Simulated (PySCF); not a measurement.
# C₂H₁₀ClGeNSi: a tour of settings

Aim: see how C₂H₁₀ClGeNSi (`C[N]([GeH3])[Si@H](C)Cl`) answers to the choice of functional, basis, grid and SCF options, and what happens with inputs that are wrong on purpose.

Programs: PySCF 2.14.0, with density-fitted response routines of our own. Each step states its level of theory. These are calculated values for one molecule in the gas phase, unless marked as measured. Atoms are numbered from 0 throughout.

## 1. The starting structure

16 atoms, charge 0, multiplicity 1; geometry from: GFN2-xTB.

Bonds of the start (Å): C0–N1 1.45, N1–Ge2 1.85, N1–Si3 1.72, Si3–C4 1.90, Si3–Cl5 2.03, C0–H6 1.09, C0–H7 1.09, C0–H8 1.09, Ge2–H9 1.50, Ge2–H10 1.50, Ge2–H11 1.50, Si3–H12 1.47, C4–H13 1.09, C4–H14 1.09, C4–H15 1.09.

## 2. NMR shieldings: PBE0/pcSseg-1

Job settings and geometry (Å):

```
{"job": {"kind": "nmr", "xc": "PBE0", "basis": "pcSseg-1"}, "charge": 0, "multiplicity": 1}
C     -0.551412     0.846107     1.417423
N     -0.552881    -0.041338     0.266918
Ge    -2.140950    -0.513168    -0.557090
Si     0.924386    -0.782644    -0.203550
C      2.284378     0.464359    -0.636100
Cl     0.320665    -1.792499    -1.854978
H     -0.299822     0.306904     2.335097
H      0.177540     1.647425     1.282726
H     -1.537431     1.293737     1.540650
H     -2.159890    -0.052518    -1.979879
H     -2.388517    -1.985348    -0.460446
H     -3.177379     0.235604     0.231762
H      1.388231    -1.776521     0.773092
H      2.634480     0.974973     0.256460
H      3.137075    -0.034827    -1.086559
H      1.933928     1.218699    -1.336937
```

With the program's defaults for keys left out, this is: GIAO PBE0/pcSseg-1 NMR shielding, non-relativistic, gas phase.

Launch:

```console
> OMP_NUM_THREADS=1 python probes_run.py task.json out
```

The driver reads the jobs from task.json and runs them one after another.

Log:

```text
coarse grid: 60344 points
cycle   1  E = -2962.6926176498  dE = -2.168e-01  |g| = 9.613e-01  |ddm| = 3.646e+00
cycle   2  E = -2962.6386086506  dE =  5.401e-02  |g| = 1.047e+00  |ddm| = 1.229e+00
cycle   3  E = -2962.7773168694  dE = -1.387e-01  |g| = 1.760e-01  |ddm| = 8.406e-01
cycle   4  E = -2962.7831922146  dE = -5.875e-03  |g| = 6.541e-02  |ddm| = 2.054e-01
cycle   5  E = -2962.7839875092  dE = -7.953e-04  |g| = 7.013e-03  |ddm| = 6.226e-02
cycle   6  E = -2962.7839978670  dE = -1.036e-05  |g| = 2.234e-03  |ddm| = 9.774e-03
cycle   7  E = -2962.7839989733  dE = -1.106e-06  |g| = 4.518e-04  |ddm| = 2.719e-03
final grid: 123840 points
cycle   8  E = -2962.7840218515  dE = -3.391e-08  |g| = 4.690e-04  |ddm| = 1.507e-03
cycle   9  E = -2962.7840218358  dE =  1.572e-08  |g| = 5.511e-04  |ddm| = 9.681e-04
cycle  10  E = -2962.7840219053  dE = -6.950e-08  |g| = 5.489e-05  |ddm| = 5.064e-04
cycle  11  E = -2962.7840219060  dE = -6.598e-10  |g| = 1.430e-05  |ddm| = 6.702e-05
converged SCF energy = -2962.7840219060

GIAO shielding tensors (ppm)
atom      isotropic    diamagn.    paramagn.     s11        s22        s33       span
  0 C      150.733     243.118     -92.385    130.366    132.444    189.390     59.024
  1 N      256.399     333.420     -77.021    208.042    257.034    304.122     96.079
  2 Ge    1431.657    2755.515   -1323.858   1297.747   1355.266   1641.958    344.210
  3 Si     345.498     880.787    -535.289    297.386    351.499    387.608     90.222
  4 C      183.901     255.707     -71.806    172.449    183.599    195.656     23.207
  5 Cl     910.916    1150.741    -239.826    811.109    942.621    979.017    167.908
  6 H       28.852      29.379      -0.527     23.949     25.675     36.933     12.985
  7 H       28.939      30.817      -1.877     23.080     27.624     36.114     13.033
  8 H       28.830      30.089      -1.258     22.967     27.871     35.653     12.685
  9 H       26.692      29.648      -2.956     19.341     23.394     37.341     18.001
 10 H       26.689      29.265      -2.577     19.428     23.154     37.484     18.055
 11 H       27.591      29.563      -1.972     21.001     23.311     38.460     17.459
 12 H       26.081      29.582      -3.501     22.920     23.387     31.935      9.015
 13 H       31.065      31.371      -0.305     26.184     29.242     37.770     11.586
 14 H       31.327      28.934       2.393     26.834     28.777     38.369     11.536
 15 H       31.341      32.005      -0.664     27.278     29.416     37.329     10.051
```

Wall time 43 s (1 thread of Arm Neoverse V1, shared host); peak memory 0.86 GiB.

The references, computed at this level on geometries of the same kind, shield at (ppm): 1H TMS 31.72, 13C TMS 186.9, 29Si TMS 349.2, 15N NH3 267.7, 73Ge GeMe4 1331, 35Cl HCl 950. Their shielding less the atom's gives the shift. The references are single molecules in the gas phase, so shifts against H2O, NH3, PH3, H3PO4 or CFCl3 are not on the usual liquid scales and can be off by tens of ppm. Atoms listed in one row are averaged.

| atoms | environment | σ (ppm) | δ (ppm) |
| --- | --- | --- | --- |
| C0 | methyl carbon bonded to N | 150.7 | 36.2 |
| C4 | methyl carbon bonded to Si | 183.9 | 3.0 |
| H12 | hydrogen on a silicon bonded to C, Cl, N | 26.08 | 5.64 |
| H9, H10, H11 | hydrogen on a germanium bonded to N | 26.99 | 4.73 |
| H6, H7, H8 | hydrogen on a methyl carbon bonded to N | 28.87 | 2.84 |
| H13, H14, H15 | hydrogen on a methyl carbon bonded to Si | 31.24 | 0.47 |
| N1 | nitrogen bonded to C, Ge, Si | 256.4 | 11.3 |
| Ge2 | germanium bonded to N, 3 H | 1432 | -101 |
| Si3 | silicon bonded to C, Cl, N, H | 345.5 | 3.7 |
| Cl5 | chlorine bonded to Si | 911 | 39 |

The run also stored atomic charges by several schemes (e):

| atoms | Mulliken | IAO | Hirshfeld | ESP fit |
| --- | --- | --- | --- | --- |
| C0 | -0.04 | -0.29 | -0.07 | -0.28 |
| N1 | -1.02 | -0.76 | -0.27 | -0.33 |
| Ge2 | 0.44 | 0.61 | 0.33 | 0.34 |
| Si3 | 0.96 | 1.06 | 0.39 | 0.62 |
| C4 | -0.64 | -0.74 | -0.22 | -0.56 |
| Cl5 | -0.34 | -0.31 | -0.09 | -0.23 |

Mayer bond orders: C0–N1 0.94, N1–Ge2 0.78, N1–Si3 0.98, Si3–C4 0.95, Si3–Cl5 0.91.

Orbitals, density, ELF and potential are computed afterwards from the orbital file.

Frontier orbitals at PBE0/pcSseg-1, with the share of their density that lies nearest to each atom:

| orbital | energy (eV) | lies on |
| --- | --- | --- |
| HOMO | -6.73 | N1 61 %; H6 7 % |
| LUMO | 0.55 | Si3 18 %; H12 11 %; Ge2 9 % |

ELF in a plane through or near 7 of the atoms.

Ten even steps from ' ' (0.00) to '@' (1.00):
```
                                                        
                                                        
                                                        
                                                        
                      ==##**--..::##%%++                
                      @@@@@@@@++%%@@@@@@..              
          ..**##--    %%@@@@@@==@@@@@@%%                
          ##@@@@@@==  ..**##**::**%%**    **%%++        
        ..##@@@@@@##..    --**%%**..  --@@@@@@@@++      
          ::**##++****--==##%%==##++::++@@@@@@@@##      
        ++##%%--++##@@====%%%%##%%--::::==@@@@@@==      
      --@@@@@@@@**%%%%::..--------::==**::----..        
      ::@@@@@@%%--::::--==--::  ....::::..::..          
        ::**++..    ::**%%%%%%++  ..------::            
                  ..**%%##**%%%%::  ......              
                  ==##%%%%%%%%##--                      
                  ::++######**==::                      
                    ..::::::....                        
                                                        
                                                        
```
The map spans 11.6 Å across and 10.3 Å up, centred on the molecule. Atoms in the plane (x, y in Å): Ge2 (2.1, -0.8), C4 (-2.4, -0.2), H7 (-0.2, 2.0), H8 (1.5, 2.0), H11 (3.1, 0.3), H13 (-2.7, 0.8), H14 (-3.2, -0.8).

log10 of the density (e/Å³) in the same plane.

Ten even steps from ' ' (-4.0) to '@' (2.2):
```
                                                        
                                                        
                          ........                      
                    ....::::::::::::::....              
                  ..::--==============--::..            
          ....::::::--==++****++****++==--::..          
        ..::----------==**************==--::::....      
      ..::--==++++==--==++**********++======----::..    
    ..::--==++****++======++******++====++++====--..    
    ..::--==++******++++++****##****++++****++==--::..  
    ..--==++****@@****++++**********####****++==--::..  
    ..--==++********++++++++++++++**@@@@**++==--::..    
    ..::==++++++++++++++++++++==++++####++++==--::..    
      ..::--------==++++******++====++++++==--::..      
        ..::::::--==++********++==========--::::..      
            ....--==++********++==--------::::..        
              ..::--==++++++++==----::::....            
                ..::------------::....                  
                  ..::::::::::::..                      
                        ....                            
```
The map spans 11.6 Å across and 10.3 Å up, centred on the molecule. Atoms in the plane (x, y in Å): Ge2 (2.1, -0.8), C4 (-2.4, -0.2), H7 (-0.2, 2.0), H8 (1.5, 2.0), H11 (3.1, 0.3), H13 (-2.7, 0.8), H14 (-3.2, -0.8).

On the surface of density 0.002 e/bohr³ the electrostatic potential runs from -0.59 V near Cl5 to 1.16 V near H13.

## 3. Ultraviolet spectrum: PBE0/def2-SVPD

Same as in step 2 but for these lines:

```diff
@@ -1,2 +1,2 @@
-{"job": {"kind": "nmr", "xc": "PBE0", "basis": "pcSseg-1"}, "charge": 0, "multiplicity": 1}
+{"job": {"kind": "uv", "xc": "PBE0", "basis": "def2-SVPD", "nstates": 6, "ntriplets": 2}, "charge": 0, "multiplicity": 1}
 C     -0.551412     0.846107     1.417423
```

Level: TDDFT PBE0/def2-SVPD, vertical, gas phase, core orbitals frozen in the response.

Log:

```text
coarse grid: 60344 points
cycle   1  E = -2962.4076448063  dE = -1.887e-01  |g| = 5.851e-01  |ddm| = 5.414e+00
cycle   2  E = -2962.3632194524  dE =  4.443e-02  |g| = 7.446e-01  |ddm| = 1.611e+00
cycle   3  E = -2962.4682252146  dE = -1.050e-01  |g| = 1.228e-01  |ddm| = 9.628e-01
cycle   4  E = -2962.4715596779  dE = -3.334e-03  |g| = 2.595e-02  |ddm| = 2.000e-01
cycle   5  E = -2962.4716989438  dE = -1.393e-04  |g| = 5.616e-03  |ddm| = 4.579e-02
cycle   6  E = -2962.4717070647  dE = -8.121e-06  |g| = 1.472e-03  |ddm| = 1.504e-02
final grid: 123840 points
cycle   7  E = -2962.4716958045  dE =  1.919e-08  |g| = 1.596e-03  |ddm| = 8.466e-03
cycle   8  E = -2962.4716955636  dE =  2.409e-07  |g| = 1.852e-03  |ddm| = 5.991e-03
cycle   9  E = -2962.4716965160  dE = -9.523e-07  |g| = 1.165e-04  |ddm| = 3.128e-03
cycle  10  E = -2962.4716965191  dE = -3.157e-09  |g| = 2.483e-05  |ddm| = 2.062e-04
cycle  11  E = -2962.4716965192  dE = -1.287e-10  |g| = 7.450e-06  |ddm| = 3.867e-05
converged SCF energy = -2962.4716965192

Static polarisability (au): isotropic 99.123, principal 85.067 103.217 109.084

Singlet excitations
state   eV       nm        f      main configurations
  1   5.6093    221.0   0.00226   H->L 0.95
  2   6.0239    205.8   0.01617   H->L+1 0.91
  3   6.4088    193.5   0.00755   H->L+3 0.93
  4   6.5521    189.2   0.03150   H->L+2 0.90
  5   7.0397    176.1   0.03359   H->L+4 0.72, H->L+5 0.24
  6   7.0844    175.0   0.01250   H->L+5 0.69, H->L+4 0.24

Triplet excitations (Tamm-Dancoff, eV): 5.3730 5.8889
```

It took 58 s on 1 thread of Arm Neoverse V1, shared host; peak memory 0.88 GiB.

Frontier orbitals and where they lie:

| orbital | eV | atoms |
| --- | --- | --- |
| HOMO−3 | -9.25 | N1 26 %, Ge2 21 %, H11 17 % |
| HOMO−2 | -8.85 | Cl5 50 %, Ge2 12 %, Si3 7 % |
| HOMO−1 | -8.76 | Cl5 49 %, C4 15 %, Si3 11 % |
| HOMO | -6.72 | N1 54 %, C0 10 %, Ge2 7 % |
| LUMO | 0.25 | Ge2 19 %, Si3 16 %, Cl5 13 % |
| LUMO+1 | 0.39 | Ge2 32 %, Si3 10 %, C0 9 % |
| LUMO+2 | 0.86 | Cl5 17 %, C4 15 %, Si3 13 % |

With each of the 6 states as a Gaussian band of 0.4 eV half-width at 1/e, the curve within the window shown has maxima at 180 nm (ε 2,300) L/(mol cm). Beyond the last state computed it falls off for lack of states. The curve at chosen wavelengths:

(nm, ε (L/mol/cm)): (168, 953), (171, 1503), (174, 1964), (177, 2221), (181, 2278), (184, 2222), (187, 2138), (190, 2024), (193, 1865), (196, 1670), (200, 1396), (203, 1204), (206, 1028), (209, 864), (212, 710), (215, 566), (219, 400), (222, 299), (225, 218), (228, 156), (231, 110), (234, 76), (238, 45), (241, 29), (244, 19), (247, 12)

Leading natural transition orbitals of singlet state 5: the hole lies on N1 62 %; H6 7 %; the particle on H12 25 %; H11 15 %; H8, H10 about 10 % each.

Leading natural transition orbitals of singlet state 1: the hole lies on N1 62 %; H6 7 %; the particle on Si3 15 %; H9, H11, H12 about 9 % each; Ge2 8 %.

Further results of this job:

| property | computed |
| --- | --- |
| dipole moment (D) | 1.89 |
| polarisability (Å³) | 14.69 |
| HOMO–LUMO gap (eV) | 6.96 |
| −ε(HOMO) (eV) | 6.72 |

## 4. Ultraviolet spectrum: LC-wPBE/6-31++G**

Same as in step 3 but for these lines:

```diff
@@ -1,2 +1,2 @@
-{"job": {"kind": "uv", "xc": "PBE0", "basis": "def2-SVPD", "nstates": 6, "ntriplets": 2}, "charge": 0, "multiplicity": 1}
+{"job": {"kind": "uv", "xc": "LC-wPBE", "basis": "6-31++G**", "nstates": 3, "ntriplets": 5, "tda": false, "scf": {"level_shift": 0.9, "max_cycle": 74}}, "charge": 0, "multiplicity": 1}
 C     -0.551412     0.846107     1.417423
```

Method: LC-wPBE/6-31++G**.

Log:

```text
KeyError: 'Element ge (Z=32) not found in basis 6-31++G** version 1'
```

Wall time 0.02 s (1 thread of Arm Neoverse V1, shared host).

Diagnosis: The basis 6-31++G** has no functions for an element of the molecule, so the input was refused before any integral. The remedy is to choose a basis that covers all elements.

## 5. Shielding tensors: OLYP/cc-pVDZ-PP

Same as in step 4 but for these lines:

```diff
@@ -1,2 +1,2 @@
-{"job": {"kind": "uv", "xc": "LC-wPBE", "basis": "6-31++G**", "nstates": 3, "ntriplets": 5, "tda": false, "scf": {"level_shift": 0.9, "max_cycle": 74}}, "charge": 0, "multiplicity": 1}
+{"job": {"kind": "nmr", "xc": "OLYP", "basis": "cc-pVDZ-PP", "pop": false, "scf": {"guess": "1e", "conv": 1e-15, "max_cycle": 73}}, "charge": 0, "multiplicity": 1}
 C     -0.551412     0.846107     1.417423
```

With the program's defaults for keys left out, this is: OLYP/cc-pVDZ-PP.

Log:

```text
KeyError: 'Element c (Z=6) not found in basis cc-pVDZ-PP version 0'
```

Wall time 0.01 s (1 thread of Arm Neoverse V1, shared host).

Why it failed: The basis cc-pVDZ-PP has no functions for an element of the molecule, so the input was refused before any integral. The remedy is to choose a basis that covers all elements.

(Continued in part 2 of 2.)
